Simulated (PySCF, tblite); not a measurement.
# C5H9BF3P: geometry, infrared bands and NMR shifts

Aim: predict the infrared bands and NMR shifts of C5H9BF3P (`C=C(CC(F)(F)F)B(C)P`).

Computed with tblite 0.8.0 and PySCF 2.14.0, with density-fitted response routines of our own, on a single molecule in the gas phase. Atoms are numbered from 0 throughout.

### 1 The starting structure

19 atoms, charge 0, multiplicity 1; geometry from: force field or distance geometry start.

Bonds of the start (Å): C0–C1 1.36, C1–C2 1.52, C2–C3 1.53, C3–F4 1.38, C3–F5 1.39, C3–F6 1.38, C1–B7 1.58, B7–C8 1.60, B7–P9 1.94, C0–H10 1.09, C0–H11 1.08, C2–H12 1.11, C2–H13 1.11, C8–H14 1.12, C8–H15 1.10, C8–H16 1.11, P9–H17 1.45, P9–H18 1.45.

### 2 Relaxing the molecule with GFN2-xTB

Job settings and geometry (Å):

```
{"job": {"kind": "relax", "xc": "GFN2-xTB", "basis": "xTB"}, "charge": 0, "multiplicity": 1}
C      0.490300    -1.709500     0.782800
C      0.263100    -0.409600     0.473000
C      1.362900     0.596200     0.786700
C      2.348600     0.735000    -0.381500
F      3.305200     1.670400    -0.042800
F      2.972900    -0.484800    -0.602600
F      1.701200     1.129800    -1.531300
B     -1.082800     0.042000    -0.218300
C     -2.185000    -1.043700    -0.643000
P     -1.416400     1.905900    -0.632800
H     -0.258700    -2.477600     0.578400
H      1.407900    -2.025100     1.249200
H      1.900700     0.305600     1.712900
H      0.915300     1.593700     0.996600
H     -3.042700    -0.545100    -1.162400
H     -1.739100    -1.784300    -1.317700
H     -2.571500    -1.551300     0.264800
H     -2.847100     1.765700    -0.823500
H     -1.534800     2.295900     0.763900
```

Launch:

```sh
$ OMP_NUM_THREADS=1 python probes_run.py task.json out
```

The driver reads the jobs from task.json and runs them one after another.

Log:

```text
step      E/eV     max force
  0    -903.25713    1.804
  1    -903.45566    1.035
  2    -903.57474    0.811
  3    -903.59543    0.337
  4    -903.60127    0.190
  5    -903.60571    0.159
  6    -903.60817    0.138
  7    -903.61120    0.131
  8    -903.61305    0.102
  9    -903.61445    0.116
 10    -903.61581    0.121
 11    -903.61759    0.114
 12    -903.61961    0.096
 13    -903.62166    0.099
 14    -903.62365    0.103
 15    -903.62572    0.113
 16    -903.62783    0.112
 17    -903.62976    0.101
 18    -903.63149    0.091
 19    -903.63330    0.095
 20    -903.63540    0.121
 21    -903.63751    0.131
 22    -903.63923    0.108
 23    -903.64052    0.079
 24    -903.64163    0.090
 25    -903.64280    0.094
 26    -903.64396    0.082
 27    -903.64497    0.082
 28    -903.64595    0.082
 29    -903.64719    0.102
 30    -903.64872    0.129
 31    -903.65018    0.100
 32    -903.65126    0.070
 33    -903.65210    0.062
 34    -903.65304    0.096
 35    -903.65418    0.118
 36    -903.65523    0.089
 37    -903.65598    0.068
 38    -903.65664    0.068
 39    -903.65737    0.077
 40    -903.65818    0.083
 41    -903.65893    0.097
 42    -903.65960    0.066
 43    -903.66027    0.063
 44    -903.66106    0.068
 45    -903.66162    0.049
 46    -903.66209    0.047
 47    -903.66248    0.053
 48    -903.66290    0.052
 49    -903.66329    0.045
 50    -903.66369    0.047
 51    -903.66419    0.059
 52    -903.66483    0.061
 53    -903.66547    0.061
 54    -903.66595    0.061
 55    -903.66635    0.051
 56    -903.66689    0.062
 57    -903.66775    0.108
 58    -903.66905    0.133
 59    -903.67061    0.118
 60    -903.67216    0.083
 61    -903.67380    0.091
 62    -903.67553    0.105
 63    -903.67704    0.100
 64    -903.67839    0.091
 65    -903.67967    0.082
 66    -903.68090    0.110
 67    -903.68208    0.113
 68    -903.68323    0.080
 69    -903.68432    0.054
 70    -903.68498    0.062
 71    -903.68573    0.067
 72    -903.68639    0.051
 73    -903.68713    0.065
 74    -903.68795    0.061
 75    -903.68893    0.079
 76    -903.68997    0.103
 77    -903.69095    0.093
 78    -903.69227    0.100
 79    -903.69400    0.097
 80    -903.69626    0.109
 81    -903.69797    0.124
 82    -903.69932    0.087
 83    -903.70033    0.074
 84    -903.70106    0.063
 85    -903.70154    0.046
 86    -903.70178    0.028
 87    -903.70188    0.027
 88    -903.70198    0.025
 89    -903.70216    0.038
 90    -903.70235    0.038
 91    -903.70254    0.030
 92    -903.70272    0.030
 93    -903.70291    0.033
 94    -903.70315    0.040
 95    -903.70340    0.031
 96    -903.70363    0.029
 97    -903.70381    0.029
 98    -903.70398    0.026
 99    -903.70416    0.028
100    -903.70433    0.029
101    -903.70448    0.025
102    -903.70460    0.027
103    -903.70468    0.018
104    -903.70474    0.020
105    -903.70480    0.016
106    -903.70484    0.014
107    -903.70488    0.011
108    -903.70489    0.010
```

The steps of the relaxation: (not every step is listed)

```tsv
step	energy from step 0 (eV)	largest force (eV/Å)
0	0.0000	1.8039
1	-0.1985	1.0355
2	-0.3176	0.8109
3	-0.3383	0.3365
4	-0.3441	0.1896
5	-0.3486	0.1587
6	-0.3510	0.1376
7	-0.3541	0.1313
8	-0.3559	0.1024
17	-0.3726	0.1005
26	-0.3868	0.0821
35	-0.3971	0.1178
44	-0.4039	0.0679
53	-0.4083	0.0615
62	-0.4184	0.1048
71	-0.4286	0.0673
80	-0.4391	0.1087
89	-0.4450	0.0376
98	-0.4469	0.0261
103	-0.4476	0.0175
104	-0.4476	0.0202
105	-0.4477	0.0163
106	-0.4477	0.0142
107	-0.4478	0.0108
108	-0.4478	0.0102
```

Distances of close pairs at the start and the end, largest changes first:

```tsv
bond	before (Å)	after (Å)	change (Å)
P9–H18	1.455	1.386	-0.069
P9–H17	1.450	1.382	-0.068
B7–P9	1.938	1.887	-0.052
C3–F5	1.388	1.342	-0.046
C3–F4	1.380	1.344	-0.036
C3–F6	1.377	1.342	-0.036
C8–H14	1.120	1.089	-0.031
B7–C8	1.604	1.575	-0.030
```

The end geometry stands in the next job.

### 3 Infrared spectrum with GFN2-xTB

Job settings and geometry (Å):

```
{"job": {"kind": "ir", "xc": "GFN2-xTB", "basis": "xTB"}, "charge": 0, "multiplicity": 1}
C      0.311845    -1.554051     1.277199
C      0.225033    -0.384447     0.644528
C      1.388307     0.581701     0.726482
C      2.107860     0.624267    -0.606548
F      3.127221     1.500720    -0.602144
F      2.637260    -0.563161    -0.940645
F      1.307856     0.981614    -1.622585
B     -1.032867     0.056309    -0.169252
C     -1.822464    -0.972972    -1.062150
P     -1.550141     1.870552    -0.140874
H     -0.489563    -2.270873     1.237946
H      1.167928    -1.830967     1.872751
H      2.117862     0.279409     1.480884
H      1.040926     1.597453     0.934759
H     -2.341320    -0.497462    -1.893057
H     -1.192970    -1.764503    -1.462441
H     -2.590351    -1.461075    -0.459373
H     -2.922634     1.711921    -0.187408
H     -1.499593     2.104816     1.224253
```

Log:

```text
mode    cm-1     km/mol
  1      33.7      0.29
  2      38.6      0.47
  3      50.4      0.54
  4      54.0      1.29
  5     103.5      0.83
  6     144.6      3.10
  7     206.6      4.15
  8     214.5      2.59
  9     226.9      0.93
 10     306.5      1.82
 11     318.7     10.57
 12     376.8      5.78
 13     405.1      1.01
 14     475.0      7.98
 15     479.0      8.11
 16     491.5     12.71
 17     558.6     20.47
 18     581.9     45.47
 19     629.5     38.63
 20     700.5      2.07
 21     729.2      6.73
 22     800.5     22.59
 23     815.1     54.53
 24     831.1     15.86
 25     908.9     21.72
 26     918.6     26.35
 27     961.7      6.31
 28    1024.7     21.77
 29    1026.9    223.17
 30    1051.5    280.89
 31    1078.2    124.04
 32    1133.7     46.83
 33    1176.5     75.87
 34    1182.9    177.82
 35    1243.3     23.66
 36    1278.0     60.88
 37    1383.1     28.15
 38    1407.8      1.80
 39    1430.7     10.45
 40    1472.5      1.60
 41    1485.3      2.34
 42    1651.4      6.42
 43    2294.3    103.79
 44    2390.0    143.53
 45    2966.2     10.23
 46    2985.4     15.05
 47    2985.5     13.14
 48    3021.6     21.04
 49    3033.9     16.56
 50    3084.5     24.30
 51    3133.2     21.60
```

The strongest bands and the atoms that carry them (share of the mass-weighted mode):

```tsv
cm⁻¹	km/mol	atoms
1027	223.2	C3 20 %, H13 19 %, B7 19 %, H12 10 %
1052	280.9	C3 68 %, F4 19 %
1078	124.0	B7 47 %, C8 13 %
1176	75.9	C3 32 %, H13 31 %, H12 20 %
1183	177.8	C3 69 %
1278	60.9	C2 34 %, H12 28 %, H13 26 %
2294	103.8	H18 68 %, H17 29 %
2390	143.5	H17 68 %, H18 29 %
```

### 4 Shielding tensors: PBE0/pcSseg-1

The job, as its differences from that of step 3:

```diff
@@ -1,2 +1,2 @@
-{"job": {"kind": "ir", "xc": "GFN2-xTB", "basis": "xTB"}, "charge": 0, "multiplicity": 1}
+{"job": {"kind": "nmr", "xc": "PBE0", "basis": "pcSseg-1"}, "charge": 0, "multiplicity": 1}
 C      0.311845    -1.554051     1.277199
```

Method: GIAO PBE0/pcSseg-1 NMR shielding, non-relativistic, gas phase.

Log:

```text
coarse grid: 16984 points
cycle   1  E = -860.6997810718  dE =  1.299e+00  |g| = 9.272e-01  |ddm| = 3.845e+00
cycle   2  E = -860.5753347262  dE =  1.244e-01  |g| = 1.320e+00  |ddm| = 1.268e+00
cycle   3  E = -860.8574775795  dE = -2.821e-01  |g| = 8.263e-02  |ddm| = 7.328e-01
cycle   4  E = -860.8586082297  dE = -1.131e-03  |g| = 4.483e-02  |ddm| = 1.126e-01
cycle   5  E = -860.8590235519  dE = -4.153e-04  |g| = 1.471e-02  |ddm| = 4.653e-02
cycle   6  E = -860.8590756647  dE = -5.211e-05  |g| = 3.786e-03  |ddm| = 1.495e-02
cycle   7  E = -860.8590791399  dE = -3.475e-06  |g| = 8.075e-04  |ddm| = 3.866e-03
final grid: 162336 points
cycle   8  E = -860.9357744512  dE = -5.938e-05  |g| = 9.333e-03  |ddm| = 3.614e-02
cycle   9  E = -860.9357632055  dE =  1.125e-05  |g| = 1.193e-02  |ddm| = 1.904e-02
cycle  10  E = -860.9357955499  dE = -3.234e-05  |g| = 9.962e-04  |ddm| = 1.116e-02
cycle  11  E = -860.9357957062  dE = -1.562e-07  |g| = 3.763e-04  |ddm| = 9.641e-04
cycle  12  E = -860.9357957341  dE = -2.794e-08  |g| = 1.449e-04  |ddm| = 4.062e-04
cycle  13  E = -860.9357957391  dE = -5.011e-09  |g| = 3.254e-05  |ddm| = 1.384e-04
cycle  14  E = -860.9357957393  dE = -2.296e-10  |g| = 7.223e-06  |ddm| = 3.580e-05
converged SCF energy = -860.9357957393

GIAO shielding tensors (ppm)
atom      isotropic    diamagn.    paramagn.     s11        s22        s33       span
  0 C       52.221     254.626    -202.404    -48.936     52.054    153.547    202.483
  1 C       28.087     262.217    -234.131    -94.825     13.459    165.626    260.450
  2 C      136.830     250.966    -114.135    124.217    133.726    152.547     28.330
  3 C       51.974     243.730    -191.756     49.691     50.352     55.879      6.189
  4 F      250.171     469.437    -219.266    159.580    248.921    342.012    182.433
  5 F      250.325     475.132    -224.807    161.616    258.251    331.109    169.493
  6 F      247.797     477.700    -229.903    171.538    256.343    315.509    143.972
  7 B       11.457     193.109    -181.652    -69.788    -17.287    121.446    191.234
  8 C      171.843     252.591     -80.749    152.307    176.209    187.013     34.706
  9 P      515.625     968.523    -452.898    453.872    488.189    604.815    150.942
 10 H       25.964      32.929      -6.966     22.913     25.172     29.805      6.892
 11 H       25.793      31.741      -5.948     22.355     25.158     29.865      7.510
 12 H       28.859      30.886      -2.027     25.909     28.010     32.657      6.748
 13 H       28.375      31.413      -3.037     25.156     28.303     31.667      6.510
 14 H       30.123      30.608      -0.485     26.306     29.819     34.244      7.938
 15 H       30.374      32.336      -1.962     26.597     29.318     35.207      8.609
 16 H       30.640      30.246       0.395     26.585     28.683     36.652     10.067
 17 H       29.280      30.453      -1.173     24.293     27.356     36.189     11.896
 18 H       29.168      30.691      -1.523     24.263     27.985     35.257     10.994
```

Wall time 2.3 min (1 thread of Intel Xeon at 2.50GHz, shared host); peak memory 1 GiB.

The references, computed at this level on geometries of the same kind, shield at (ppm): ¹H TMS 31.72, ¹³C TMS 186.9, ¹⁹F CFCl3 170.9, ³¹P H3PO4 318.4, ¹¹B BF3·OEt2 100.1. Their shielding less the atom's gives the shift. The references are single molecules in the gas phase, so shifts against H2O, NH3, PH3, H3PO4 or CFCl3 are not on the usual liquid scales and can be off by tens of ppm. Atoms listed in one row are averaged.

```tsv
atoms	environment	σ (ppm)	δ (ppm)	δ scaled to CDCl3
C1	fully substituted alkene carbon	28.1	158.8	153.1
C3	CF3 carbon	52.0	135.0	129.8
C0	terminal =CH2 carbon	52.2	134.7	129.6
C2	allylic sp3 CH2	136.8	50.1	47.0
C8	methyl carbon bonded to B	171.8	15.1	12.8
H11	hydrogen on a terminal =CH2 carbon	25.79	5.92	5.69
H10	hydrogen on a terminal =CH2 carbon	25.96	5.75	5.53
H12, H13	hydrogen on an allylic sp3 CH2	28.62	3.10	3.03
H17, H18	hydrogen on a phosphorus bonded to B	29.22	2.49	–
H14, H15, H16	hydrogen on a methyl carbon bonded to B	30.38	1.34	1.37
F4, F5, F6	fluorine of a CF3 group	249.4	-78.5	–
B7	boron bonded to 2 C, P	11.5	88.6	–
P9	phosphorus bonded to B, 2 H	515.6	-197.3	–
```

The scaled column applies a straight-line fit of computed shieldings to shifts measured in CDCl3, and one for carbons that bear F (root-mean-square error 0.16 ppm for H, 1.9 ppm for C).

The run also stored atomic charges by several schemes (e):

```tsv
atoms	Mulliken	IAO	Hirshfeld	ESP fit
C0	-0.06	-0.27	-0.08	-0.50
C1	-0.51	-0.11	-0.07	0.08
C2	-0.22	-0.30	-0.09	-0.57
C3	0.78	0.81	0.26	0.60
F4, F5, F6	-0.27	-0.28	-0.09	-0.19
B7	0.34	0.09	0.12	0.37
C8	-0.50	-0.57	-0.19	-0.58
P9	-0.09	0.09	0.01	-0.36
```

Mayer bond orders: C0–C1 1.97, C1–C2 1.03, C2–C3 1.01, C3–F4 1.00, C3–F5 1.00, C3–F6 0.98, C1–B7 0.90, B7–C8 1.07, B7–P9 1.16.

### 5 What came out

| quantity | value |
| --- | --- |
| strongest single infrared mode (GFN2-xTB) | 1052 cm⁻¹, 281 km/mol |
| zero-point energy (GFN2-xTB) | 81.9 kcal/mol |
| ¹³C shifts against TMS (PBE0/pcSseg-1) | 158.8, 135.0, 134.7, 50.1, 15.1 ppm |
| ¹H shifts against TMS (PBE0/pcSseg-1, means over atoms taken as alike) | 5.92, 5.75, 3.10, 2.49, 1.34 ppm |
| ¹⁹F shifts against CFCl3 (PBE0/pcSseg-1, means over atoms taken as alike) | -78.5 ppm |
| ¹¹B shifts against BF3·OEt2 (PBE0/pcSseg-1) | 88.6 ppm |
| ³¹P shifts against H3PO4 (PBE0/pcSseg-1) | -197.3 ppm |

What this shows: Over 108 steps the energy fell by 0.448 eV; of the close pairs, P9–H18 changed most, 1.455 to 1.386 Å. All 51 modes are real, so the xTB geometry is a minimum. The strongest single mode, at 1052 cm⁻¹, moves mainly C3. GFN2-xTB is a fitted tight-binding method: band positions and strengths are rough. Its intensities can rank the bands wrongly. The most deshielded carbon is C1 (fully substituted alkene carbon), at 158.8 ppm: an sp2 carbon of a C=C bond. At PBE0/pcSseg-1: The largest span, 260 ppm, is at C1, where the paramagnetic term is -234 ppm.
